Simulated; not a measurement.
# CdSe: one candidate structure, part 2 of 3

Aim: relax CdSe from this start, AuCd (B19) type (Pmma, No. 51), and see where it ends.

DFT PBE, scalar-relativistic, plane waves, PAW. Earlier steps stand in the parts before.

## 4. Full relaxation

input.yaml reads:

```yaml
crystal:
  lattice:
    - [5.2220115196, 0.0, 0.0]
    - [0.0, 3.2190661953, 0.0]
    - [0.0, 0.0, 5.3275444982]
  atoms:
    - { symbol: Cd, position: [0.75, 0.0, 0.7459289877] }
    - { symbol: Cd, position: [0.25, 0.0, 0.2540710123] }
    - { symbol: Se, position: [0.75, 0.5, 0.2490840757] }
    - { symbol: Se, position: [0.25, 0.5, 0.7509159243] }
basis:
  ecutwfc: 420
kpoints:
  mp_grid: { grid: [10, 14, 10] }
hamiltonian:
  xc: pbe
scf:
  occupations: { method: gaussian, width: 0.1 }
output:
  forces: true
  stress: true
  eigenvalues: true
relax:
  adjacent_minimum: "off"
  f_tol: 0.01
  max_steps: 80
  cell: { stress_tol: 0.05 }
```

Started as:

```sh
dft run input.yaml --threads 1 --pin off --max-ram 2560MiB --backend cpu --events-out ev --progress --plain --runs-dir out
```

Log:

```text
Warning: RAYON_NUM_THREADS=1 ignored (pool sized by the plan → 1); use --threads N
Engine: dft, x86_64-unknown-linux-gnu
Pseudopotentials: kind: paw
Pseudopotential: Cd, paw, valence charge 20, recommended cutoff 420 eV (normal), Cd.paw
Pseudopotential: Se, paw, valence charge 16, recommended cutoff 420 eV (normal), Se.paw
Functional definition: PBE
  parameter kappa = 0.804
  parameter beta = 0.06672455060314922
  exchange = pbe_x(kappa = kappa, mu = beta*pi^2/3)
  correlation = pbe_c(beta = beta)
Crystal: 4 atoms, lattice volume = 89.556 Å³
Basis set: ecut = 420 eV, 1795 PW (Γ), exchange–correlation on 72×48×72 points (8 copies of the dense FFT grid, shifted against one another)
Bands: 44, of which v1, the nominal top of the filled ones, is band 36 counted from 1 (35 counted from 0)
Symmetry: 8 space group operations
Space group: Pmma (ITA 51), of the structure as read, at distance tolerance 4.5e-5 Å
k-points: 288 of 1400
Non-local potential: Cd, projectors of the file, l = 0: 3, l = 1: 2, l = 2: 2, l = 3: 1
Non-local potential: Se, projectors of the file, l = 0: 2, l = 1: 2, l = 2: 3, l = 3: 1
PAW form: soft (Blöchl's): semilocal exchange-correlation on the pseudo side does not see the compensation charge
PAW one-centre angular grid: Cd, 590 points (default); XC on 64 Gauss nodes
PAW one-centre angular grid: Se, 590 points (default); XC on 64 Gauss nodes
Initial density: superposition of atomic densities (neutral atoms: chi_scale 0, normalization atom), corrected by the library's trained network
Initial wavefunctions: pseudopotential atomic-orbital guess
Functional: x = pbe(κ = 0.804, μ = 0.2195149727645171), c = pbe(β = 0.06672455060314922)
SCF iter   1: F=—  HF=-27447.231331 eV  |F-HF|=—  |Δ(HF+E_count)|=         —  Δρ=1.89e-3  dr2=5.39e-3  ethr=1.77e-3  ⟨swp⟩=6.1  Hψ=43817  notcnv=0  defer=78
preconditioner: auto → Kerker (q_TF=auto, 2.631 Å⁻¹)  [metal: Δε(μ)=0.010 eV  Ē_g=11.900 eV  σ=0.100 eV  W_gap=0.05  n_scr=30 (ndim 8)  ℏωp=23.5 eV  f_vac=0.000  D(μ)=1.22/eV (n_scr^D=4)]
SCF iter   2: F=—  HF=-27447.231389 eV  |F-HF|=—  |Δ(HF+E_count)|=   5.88e-5  Δρ=9.92e-4  dr2=1.50e-3  ethr=7.49e-6  ⟨swp⟩=1.9  Hψ=16070  notcnv=0  defer=123
SCF iter   3: F=—  HF=-27447.231212 eV  |F-HF|=—  |Δ(HF+E_count)|=   1.77e-4  Δρ=3.06e-4  dr2=1.67e-4  ethr=2.08e-6  ⟨swp⟩=2.5  Hψ=18208  notcnv=0  defer=123
SCF iter   4: F=—  HF=-27447.231189 eV  |F-HF|=—  |Δ(HF+E_count)|=   2.36e-5  Δρ=1.43e-4  dr2=1.55e-5  ethr=2.32e-7  ⟨swp⟩=2.0  Hψ=19837  notcnv=0  defer=123
SCF iter   5: F=—  HF=-27447.231155 eV  |F-HF|=—  |Δ(HF+E_count)|=   3.34e-5  Δρ=3.66e-5  dr2=1.34e-6  ethr=2.15e-8  ⟨swp⟩=2.0  Hψ=16907  notcnv=0  defer=123
SCF iter   6: F=—  HF=-27447.231155 eV  |F-HF|=—  |Δ(HF+E_count)|=   1.81e-7  Δρ=1.17e-5  dr2=1.18e-7  ethr=1.87e-9  ⟨swp⟩=2.0  Hψ=16955  notcnv=0  defer=123
SCF iter   7: F=-27447.231155 eV  HF=-27447.231155 eV  |F-HF|=5.09e-9  |Δ(HF+E_count)|=   5.77e-9  Δρ=4.12e-6  dr2=1.34e-8  ethr=1.39e-10  ⟨swp⟩=7.9  Hψ=47754  notcnv=0
SCF 1 converged in 7 iterations: F = -27447.231155 eV  dr2 = 1.34e-8
relax step   1: F+E_penalty+E_count = -27447.23115544 eV  Δ(F+E_penalty+E_count) = +0.000e0 eV  max|allowed force component| = 2.226e-2 eV/Å  Δτ_max = 0.0000 Å  P = +0.322 GPa  Ω = 89.556 Å³  (7 SCF iters, dr2 threshold 1.00e-7 eV, accepted)
[... from here on, the SCF cycles and remarks between the steps are left out ...]
relax step   2: F+E_penalty+E_count = -27447.23332395 eV  Δ(F+E_penalty+E_count) = -2.169e-3 eV  max|allowed force component| = 1.714e-2 eV/Å  Δτ_max = 0.0103 Å  P = -0.119 GPa  Ω = 90.272 Å³  energy of the carried Pulay correction = -1.639e-4 eV  (6 SCF iters, dr2 threshold 4.00e-7 eV, accepted)
relax step   3: F+E_penalty+E_count = -27447.23438574 eV  Δ(F+E_penalty+E_count) = -1.062e-3 eV  max|allowed force component| = 6.023e-3 eV/Å  Δτ_max = 0.0054 Å  P = -0.055 GPa  Ω = 90.229 Å³  energy of the carried Pulay correction = -1.542e-4 eV  (6 SCF iters, dr2 threshold 3.22e-7 eV, accepted)
relax step   4: F+E_penalty+E_count = -27447.23450380 eV  Δ(F+E_penalty+E_count) = -1.181e-4 eV  max|allowed force component| = 7.336e-3 eV/Å  Δτ_max = 0.0053 Å  P = +0.018 GPa  Ω = 90.142 Å³  energy of the carried Pulay correction = -1.344e-4 eV  (6 SCF iters, dr2 threshold 2.65e-8 eV, accepted)
relax step   5: F+E_penalty+E_count = -27447.23483576 eV  Δ(F+E_penalty+E_count) = -3.320e-4 eV  max|allowed force component| = 8.945e-4 eV/Å  Δτ_max = 0.0013 Å  P = +0.030 GPa  Ω = 90.151 Å³  energy of the carried Pulay correction = -1.363e-4 eV  (6 SCF iters, dr2 threshold 6.54e-9 eV, accepted)
relax step   6: F+E_penalty+E_count = -27447.23493440 eV  Δ(F+E_penalty+E_count) = -9.864e-5 eV  max|allowed force component| = 2.558e-3 eV/Å  Δτ_max = 0.0011 Å  P = +0.009 GPa  Ω = 90.200 Å³  energy of the carried Pulay correction = -1.476e-4 eV  (5 SCF iters, dr2 threshold 2.29e-8 eV, accepted)
relax step   7: F+E_penalty+E_count = -27447.24109828 eV  Δ(F+E_penalty+E_count) = -6.164e-3 eV  max|allowed force component| = 8.788e-3 eV/Å  Δτ_max = 0.0147 Å  P = +0.037 GPa  Ω = 91.256 Å³  energy of the carried Pulay correction = -3.858e-4 eV  (8 SCF iters, dr2 threshold 2.13e-8 eV, accepted)
relax step   8: F+E_penalty+E_count = -27447.28606599 eV  Δ(F+E_penalty+E_count) = -4.497e-2 eV  max|allowed force component| = 1.552e-2 eV/Å  Δτ_max = 0.0094 Å  P = +1.035 GPa  Ω = 91.706 Å³  energy of the carried Pulay correction = -4.859e-4 eV  (7 SCF iters, dr2 threshold 4.00e-7 eV, accepted)
relax step   9: F+E_penalty+E_count = -27447.42470397 eV  Δ(F+E_penalty+E_count) = -1.386e-1 eV  max|allowed force component| = 1.675e-2 eV/Å  Δτ_max = 0.0045 Å  P = +1.672 GPa  Ω = 92.780 Å³  energy of the carried Pulay correction = -7.218e-4 eV  (7 SCF iters, dr2 threshold 4.00e-7 eV, accepted)
relax step  10: F+E_penalty+E_count = -27447.61036523 eV  Δ(F+E_penalty+E_count) = -1.857e-1 eV  max|allowed force component| = 2.474e-2 eV/Å  Δτ_max = 0.0073 Å  P = +2.238 GPa  Ω = 93.554 Å³  energy of the carried Pulay correction = -8.888e-4 eV  (8 SCF iters, dr2 threshold 4.00e-7 eV, accepted)
relax step  11: F+E_penalty+E_count = -27447.70988050 eV  Δ(F+E_penalty+E_count) = -9.952e-2 eV  max|allowed force component| = 1.872e-2 eV/Å  Δτ_max = 0.0172 Å  P = +0.081 GPa  Ω = 96.672 Å³  energy of the carried Pulay correction = -1.539e-3 eV  (7 SCF iters, dr2 threshold 4.00e-7 eV, accepted)
relax step  12: F+E_penalty+E_count = -27447.66863341 eV  Δ(F+E_penalty+E_count) = +4.125e-2 eV  max|allowed force component| = 8.513e-2 eV/Å  Δτ_max = 0.0488 Å  P = +1.820 GPa  Ω = 95.848 Å³  energy of the carried Pulay correction = -1.371e-3 eV  (9 SCF iters, dr2 threshold 4.00e-7 eV, rejected (line search))
relax step  13: F+E_penalty+E_count = -27447.72091832 eV  Δ(F+E_penalty+E_count) = -1.104e-2 eV  max|allowed force component| = 1.448e-2 eV/Å  Δτ_max = 0.0354 Å  P = +0.303 GPa  Ω = 96.133 Å³  energy of the carried Pulay correction = -1.429e-3 eV  (12 SCF iters, accepted)
relax step  14: F+E_penalty+E_count = -27447.72560628 eV  Δ(F+E_penalty+E_count) = -4.688e-3 eV  max|allowed force component| = 7.555e-2 eV/Å  Δτ_max = 0.0189 Å  P = -0.364 GPa  Ω = 97.806 Å³  energy of the carried Pulay correction = -1.767e-3 eV  (7 SCF iters, dr2 threshold 4.00e-7 eV, accepted)
relax step  15: F+E_penalty+E_count = -27447.72875882 eV  Δ(F+E_penalty+E_count) = -3.153e-3 eV  max|allowed force component| = 2.988e-3 eV/Å  Δτ_max = 0.0255 Å  P = +0.083 GPa  Ω = 97.137 Å³  energy of the carried Pulay correction = -1.633e-3 eV  (7 SCF iters, dr2 threshold 4.00e-7 eV, accepted)
relax step  16: F+E_penalty+E_count = -27447.72881161 eV  Δ(F+E_penalty+E_count) = -5.279e-5 eV  max|allowed force component| = 4.854e-4 eV/Å  Δτ_max = 0.0069 Å  P = -0.004 GPa  Ω = 97.262 Å³  energy of the carried Pulay correction = -1.658e-3 eV  (8 SCF iters, dr2 threshold 5.01e-8 eV, accepted)
relax step  17: F+E_penalty+E_count = -27447.79035831 eV  Δ(F+E_penalty+E_count) = -6.155e-2 eV  max|allowed force component| = 4.451e-4 eV/Å  Δτ_max = 0.0000 Å  P = +1.247 GPa  Ω = 97.262 Å³  stress off target by 2.32e0 GPa  SCF on the basis re-selected at this cell (its energy is not comparable with the rows above)  (9 SCF iters)
relax step  18: F+E_penalty+E_count = -27447.83274117 eV  Δ(F+E_penalty+E_count) = -4.238e-2 eV  max|allowed force component| = 7.356e-4 eV/Å  Δτ_max = 0.0023 Å  P = +0.767 GPa  Ω = 100.068 Å³  energy of the carried Pulay correction = -6.420e-4 eV  (7 SCF iters, dr2 threshold 4.00e-7 eV, accepted)
relax step  19: F+E_penalty+E_count = -27447.86792345 eV  Δ(F+E_penalty+E_count) = -3.518e-2 eV  max|allowed force component| = 5.357e-3 eV/Å  Δτ_max = 0.0035 Å  P = +0.400 GPa  Ω = 103.484 Å³  energy of the carried Pulay correction = -1.381e-3 eV  (6 SCF iters, dr2 threshold 4.00e-7 eV, accepted)
relax step  20: F+E_penalty+E_count = -27447.89041009 eV  Δ(F+E_penalty+E_count) = -2.249e-2 eV  max|allowed force component| = 1.263e-2 eV/Å  Δτ_max = 0.0104 Å  P = +0.201 GPa  Ω = 106.745 Å³  energy of the carried Pulay correction = -2.044e-3 eV  (6 SCF iters, dr2 threshold 4.00e-7 eV, accepted)
relax step  21: F+E_penalty+E_count = -27447.90110424 eV  Δ(F+E_penalty+E_count) = -1.069e-2 eV  max|allowed force component| = 1.196e-2 eV/Å  Δτ_max = 0.0087 Å  P = -0.007 GPa  Ω = 109.990 Å³  energy of the carried Pulay correction = -2.668e-3 eV  (6 SCF iters, dr2 threshold 4.00e-7 eV, accepted)
relax step  22: F+E_penalty+E_count = -27447.90155058 eV  Δ(F+E_penalty+E_count) = -4.463e-4 eV  max|allowed force component| = 1.105e-3 eV/Å  Δτ_max = 0.0169 Å  P = -0.028 GPa  Ω = 110.710 Å³  energy of the carried Pulay correction = -2.803e-3 eV  (6 SCF iters, dr2 threshold 1.54e-7 eV, accepted)
relax step  23: F+E_penalty+E_count = -27447.90199047 eV  Δ(F+E_penalty+E_count) = -4.399e-4 eV  max|allowed force component| = 3.459e-4 eV/Å  Δτ_max = 0.0033 Å  P = +0.042 GPa  Ω = 110.462 Å³  energy of the carried Pulay correction = -2.753e-3 eV  (5 SCF iters, dr2 threshold 8.56e-8 eV, accepted)
relax step  24: F+E_penalty+E_count = -27447.90199018 eV  Δ(F+E_penalty+E_count) = +2.931e-7 eV  max|allowed force component| = 1.257e-4 eV/Å  Δτ_max = 0.0010 Å  P = +0.006 GPa  Ω = 110.529 Å³  energy of the carried Pulay correction = -2.767e-3 eV  (5 SCF iters, dr2 threshold 8.44e-9 eV, accepted)
relax step  25: F+E_penalty+E_count = -27447.91349556 eV  Δ(F+E_penalty+E_count) = -1.151e-2 eV  max|allowed force component| = 1.153e-4 eV/Å  Δτ_max = 0.0000 Å  P = +0.224 GPa  Ω = 110.529 Å³  stress off target by 5.91e-1 GPa  SCF on the basis re-selected at this cell (its energy is not comparable with the rows above)  (8 SCF iters)
relax step  26: F+E_penalty+E_count = -27447.92071876 eV  Δ(F+E_penalty+E_count) = -7.223e-3 eV  max|allowed force component| = 2.683e-4 eV/Å  Δτ_max = 0.0018 Å  P = +0.196 GPa  Ω = 112.502 Å³  energy of the carried Pulay correction = -3.900e-4 eV  (6 SCF iters, dr2 threshold 4.00e-7 eV, accepted)
relax step  27: F+E_penalty+E_count = -27447.93001348 eV  Δ(F+E_penalty+E_count) = -9.295e-3 eV  max|allowed force component| = 2.016e-3 eV/Å  Δτ_max = 0.0013 Å  P = +0.189 GPa  Ω = 115.915 Å³  energy of the carried Pulay correction = -1.036e-3 eV  (6 SCF iters, dr2 threshold 4.00e-7 eV, accepted)
relax step  28: F+E_penalty+E_count = -27447.93513526 eV  Δ(F+E_penalty+E_count) = -5.122e-3 eV  max|allowed force component| = 5.077e-3 eV/Å  Δτ_max = 0.0086 Å  P = +0.139 GPa  Ω = 119.522 Å³  energy of the carried Pulay correction = -1.685e-3 eV  (6 SCF iters, dr2 threshold 2.96e-7 eV, accepted)
relax step  29: F+E_penalty+E_count = -27447.93213037 eV  Δ(F+E_penalty+E_count) = +3.005e-3 eV  max|allowed force component| = 4.046e-2 eV/Å  Δτ_max = 0.0669 Å  P = -0.036 GPa  Ω = 123.463 Å³  energy of the carried Pulay correction = -2.360e-3 eV  (8 SCF iters, dr2 threshold 6.01e-8 eV, rejected (line search))
relax step  30: F+E_penalty+E_count = -27447.93589772 eV  Δ(F+E_penalty+E_count) = -7.625e-4 eV  max|allowed force component| = 6.903e-4 eV/Å  Δτ_max = 0.0053 Å  P = +0.017 GPa  Ω = 120.984 Å³  energy of the carried Pulay correction = -1.943e-3 eV  (10 SCF iters, accepted)
relax step  31: F+E_penalty+E_count = -27447.93581337 eV  Δ(F+E_penalty+E_count) = +8.435e-5 eV  max|allowed force component| = 6.101e-4 eV/Å  Δτ_max = 0.0005 Å  P = +0.052 GPa  Ω = 122.270 Å³  energy of the carried Pulay correction = -2.157e-3 eV  (6 SCF iters, dr2 threshold 1.10e-8 eV, accepted)
relax step  32: F+E_penalty+E_count = -27447.93595500 eV  Δ(F+E_penalty+E_count) = -1.416e-4 eV  max|allowed force component| = 6.029e-4 eV/Å  Δτ_max = 0.0022 Å  P = -0.009 GPa  Ω = 122.004 Å³  energy of the carried Pulay correction = -2.116e-3 eV  (6 SCF iters, dr2 threshold 4.36e-8 eV, accepted)
relax step  33: F+E_penalty+E_count = -27447.93845295 eV  Δ(F+E_penalty+E_count) = -2.498e-3 eV  max|allowed force component| = 6.465e-4 eV/Å  Δτ_max = 0.0000 Å  P = +0.018 GPa  Ω = 122.004 Å³  stress off target by 7.80e-2 GPa  SCF on the basis re-selected at this cell (its energy is not comparable with the rows above)  (8 SCF iters)
relax step  34: F+E_penalty+E_count = -27447.93871838 eV  Δ(F+E_penalty+E_count) = -2.654e-4 eV  max|allowed force component| = 6.221e-4 eV/Å  Δτ_max = 0.0011 Å  P = +0.017 GPa  Ω = 123.210 Å³  energy of the carried Pulay correction = -2.172e-4 eV  (6 SCF iters, dr2 threshold 1.52e-8 eV, accepted)
relax step  35: F+E_penalty+E_count = -27447.93870611 eV  Δ(F+E_penalty+E_count) = +1.227e-5 eV  max|allowed force component| = 8.804e-4 eV/Å  Δτ_max = 0.0021 Å  P = +0.004 GPa  Ω = 124.854 Å³  energy of the carried Pulay correction = -5.073e-4 eV  (8 SCF iters, accepted)
relax step  36: F+E_penalty+E_count = -27447.93864014 eV  Δ(F+E_penalty+E_count) = +6.597e-5 eV  max|allowed force component| = 9.569e-4 eV/Å  Δτ_max = 0.0032 Å  P = -0.004 GPa  Ω = 125.291 Å³  energy of the carried Pulay correction = -5.836e-4 eV  (8 SCF iters, accepted)
relax step  37: F+E_penalty+E_count = -27447.93917902 eV  Δ(F+E_penalty+E_count) = -5.389e-4 eV  max|allowed force component| = 9.571e-4 eV/Å  Δτ_max = 0.0000 Å  P = -0.007 GPa  Ω = 125.291 Å³  stress off target by 1.34e-2 GPa  SCF on the basis re-selected at this cell (its energy is not comparable with the rows above)  (7 SCF iters)
basis re-selected at this cell: Δ(F+E_penalty+E_count) = -5.389e-4 eV, ΔP = -0.003 GPa vs the last step (what re-selecting the basis moved, of the pressure what is left beyond the Pulay correction that the steps carried, after the strain that the cell walked since its last selection, with what the two solves' SCF thresholds leave and, on support functions, any second-order correction that the steps lacked; it is no measure of the basis error at this ecutwfc). This SCF's stress stands 1.34e-2 GPa from its target on what of the cell is left free (relax.cell.stress_tol is 5.00e-2 GPa) and its largest allowed force component is 9.57e-4 eV/Å (relax.f_tol is 1.00e-2 eV/Å): within both
SCF converged after 7 iterations
Free energy (F): -27447.939179 eV
Harris-Foulkes:  -27447.939179 eV  (|F-HF|=5.82e-11)
Internal energy: -27447.934599 eV  (E = F + TS)
E sigma→0 (E₀):  -27447.936889 eV
Entropy (-TS):   -0.004580 eV (-1.145 meV/atom)
Fermi energy:    6.479175 eV
--- Per-component energies (eV) ---
  E_band       = -1878.566957
  E_kinetic    = 1245.155001
  E_local      = -13611.416125  (includes V_loc(G=0)·N_el)
  E_nonlocal   = -1124.073285
  E_hartree    = 6446.654354
  E_xc         = -560.240262
  E_vxc        = -637.279322  (∫ρ·V_xc dr)
  E_paw        = -11990.136666  (= ΣΔE_a)
  E_vpaw       = -644.261079  (= ΣTr[D̂ρ^β])
  E_aug_tail   = -0.001195  (compensation charges beyond the density's cutoff)
  E_ewald      = -7853.876420
  E_smearing   = -0.004580  (= −TS)
  E_closure    = 0.000000  (closes the sum)
  Σ components = -27447.939179   (vs F -27447.939179, Δ=0.00e0)
--- Forces (eV/Å), atoms counted from 1 ---
  atom   1  Cd     0.00000000     0.00000000    -0.00009533
  atom   2  Cd     0.00000000     0.00000000     0.00009533
  atom   3  Se     0.00000000     0.00000000     0.00095711
  atom   4  Se     0.00000000     0.00000000    -0.00095711
  max |Σ_I F_I| component: 0.00e0 eV/Å
--- Stress (GPa, compression-positive) ---
       -0.013350       0.000000       0.000000
        0.000000      -0.002723       0.000000
        0.000000       0.000000      -0.005709
  P = ⅓ Tr σ = -0.0073 GPa (-0.073 kbar)
--- Band table (eV; the first three rows and the last of 288) ---
  k-point 0: bands = ["-95.8051", "-95.8051", "-56.9203", "-56.9203", "-56.8476", "-56.8476", "-56.8468", "-56.8467", "-40.4375", "-40.4375", "-40.4329", "-40.4329", "-40.3002", "-40.3002", "-40.2980", "-40.2980", "-40.2576", "-40.2576", "-6.3145", "-6.2171", "-1.8860", "-1.8850", "-1.7708", "-1.7690", "-1.6651", "-1.6481", "-1.6425", "-1.6341", "-1.5690", "-1.4674", "3.6934", "4.8944", "5.0328", "5.1303", "5.2546", "5.3172", "6.1828", "6.9142", "11.5072", "12.1076", "13.3803", "13.4413", "13.4448", "16.1116"]
[... 3 lines left out ...]
--- Relaxed structure (33 steps of the walk, 31 accepted, 4 SCFs on fresh bases) ---
  F+E_penalty+E_count = -27447.93917902 eV   max|allowed force component| = 9.571e-4 eV/Å   (the final SCF, on the basis selected at the relaxed cell)
  cell:  # Å, volume = 125.2906 Å³
    - [3.8857809826382463, 0.0, 0.0]
    - [0.0, 3.804183994765236, 0.0]
    - [0.0, 0.0, 8.475760711129587]
  atoms:
    - { symbol: Cd, position: [0.75, -1.2351748614122038e-36, 0.7508462714602148] }
    - { symbol: Cd, position: [0.25, -2.199213777636363e-36, 0.24915372853978493] }
    - { symbol: Se, position: [0.75, 0.5, 0.2494097390561106] }
    - { symbol: Se, position: [0.25, 0.5, 0.7505902609438891] }
```

Wall time 16 min (1 thread of AMD EPYC 9R45 (Zen 5), shared host); peak memory 1.2 GiB.

Relaxation path:

| step | energy from step 1 (eV/cell) | largest force component (eV/Å) | pressure (GPa) | volume (Å³) |
| --- | --- | --- | --- | --- |
| 1 | 0.0000 | 0.0223 | 0.32 | 89.56 |
| 2 | -0.0022 | 0.0171 | -0.12 | 90.27 |
| 3 | -0.0032 | 0.0060 | -0.06 | 90.23 |
| 4 | -0.0033 | 0.0073 | 0.02 | 90.14 |
| 5 | -0.0037 | 0.0009 | 0.03 | 90.15 |
| 6 | -0.0038 | 0.0026 | 0.01 | 90.20 |
| 7 | -0.0099 | 0.0088 | 0.04 | 91.26 |
| 8 | -0.0549 | 0.0155 | 1.03 | 91.71 |
| 9 | -0.1935 | 0.0168 | 1.67 | 92.78 |
| 10 | -0.3792 | 0.0247 | 2.24 | 93.55 |
| 11 | -0.4787 | 0.0187 | 0.08 | 96.67 |
| 12 | -0.4375 | 0.0851 | 1.82 | 95.85 |
| 13 | -0.4898 | 0.0145 | 0.30 | 96.13 |
| 14 | -0.4945 | 0.0756 | -0.36 | 97.81 |
| 15 | -0.4976 | 0.0030 | 0.08 | 97.14 |
| 16 | -0.4977 | 0.0005 | 0.00 | 97.26 |
| 17 | -0.5592 | 0.0004 | 1.25 | 97.26 |
| 18 | -0.6016 | 0.0007 | 0.77 | 100.07 |
| 19 | -0.6368 | 0.0054 | 0.40 | 103.48 |
| 20 | -0.6593 | 0.0126 | 0.20 | 106.75 |
| 21 | -0.6699 | 0.0120 | -0.01 | 109.99 |
| 22 | -0.6704 | 0.0011 | -0.03 | 110.71 |
| 23 | -0.6708 | 0.0003 | 0.04 | 110.46 |
| 24 | -0.6708 | 0.0001 | 0.01 | 110.53 |
| 25 | -0.6823 | 0.0001 | 0.22 | 110.53 |
| 26 | -0.6896 | 0.0003 | 0.20 | 112.50 |
| 27 | -0.6989 | 0.0020 | 0.19 | 115.92 |
| 28 | -0.7040 | 0.0051 | 0.14 | 119.52 |
| 29 | -0.7010 | 0.0405 | -0.04 | 123.46 |
| 30 | -0.7047 | 0.0007 | 0.02 | 120.98 |
| 31 | -0.7047 | 0.0006 | 0.05 | 122.27 |
| 32 | -0.7048 | 0.0006 | -0.01 | 122.00 |
| 33 | -0.7073 | 0.0006 | 0.02 | 122.00 |
| 34 | -0.7076 | 0.0006 | 0.02 | 123.21 |
| 35 | -0.7076 | 0.0009 | 0.00 | 124.85 |
| 36 | -0.7075 | 0.0010 | 0.00 | 125.29 |
| 37 | -0.7080 | 0.0010 | -0.01 | 125.29 |

Step 1 is the start. Steps 17, 25, 33, 37 each repeat the geometry before them on a plane-wave basis chosen anew, so the energy can jump there without any move. Steps 12, 29 were tried and not accepted.

|  | before | after | change |
| --- | --- | --- | --- |
| a (Å) | 5.222 | 3.886 | -25.6 % |
| b (Å) | 3.219 | 3.804 | +18.2 % |
| c (Å) | 5.328 | 8.476 | +59.1 % |
| volume (Å³/atom) | 22.39 | 31.32 | +39.9 % |
| shortest distance (Å) | 3.067 | 2.719 | -11.4 % |
| space group (0.01 Å) | Pmma | Pmma | same |

The end holds layers, chains or molecules that no bond joins, and this functional has no dispersion term, so the space between them comes out too large.

Forces and stress were held to the start's 8 operations: a distortion of lower symmetry was not tested.

(Part 2 of 3 ends here.)
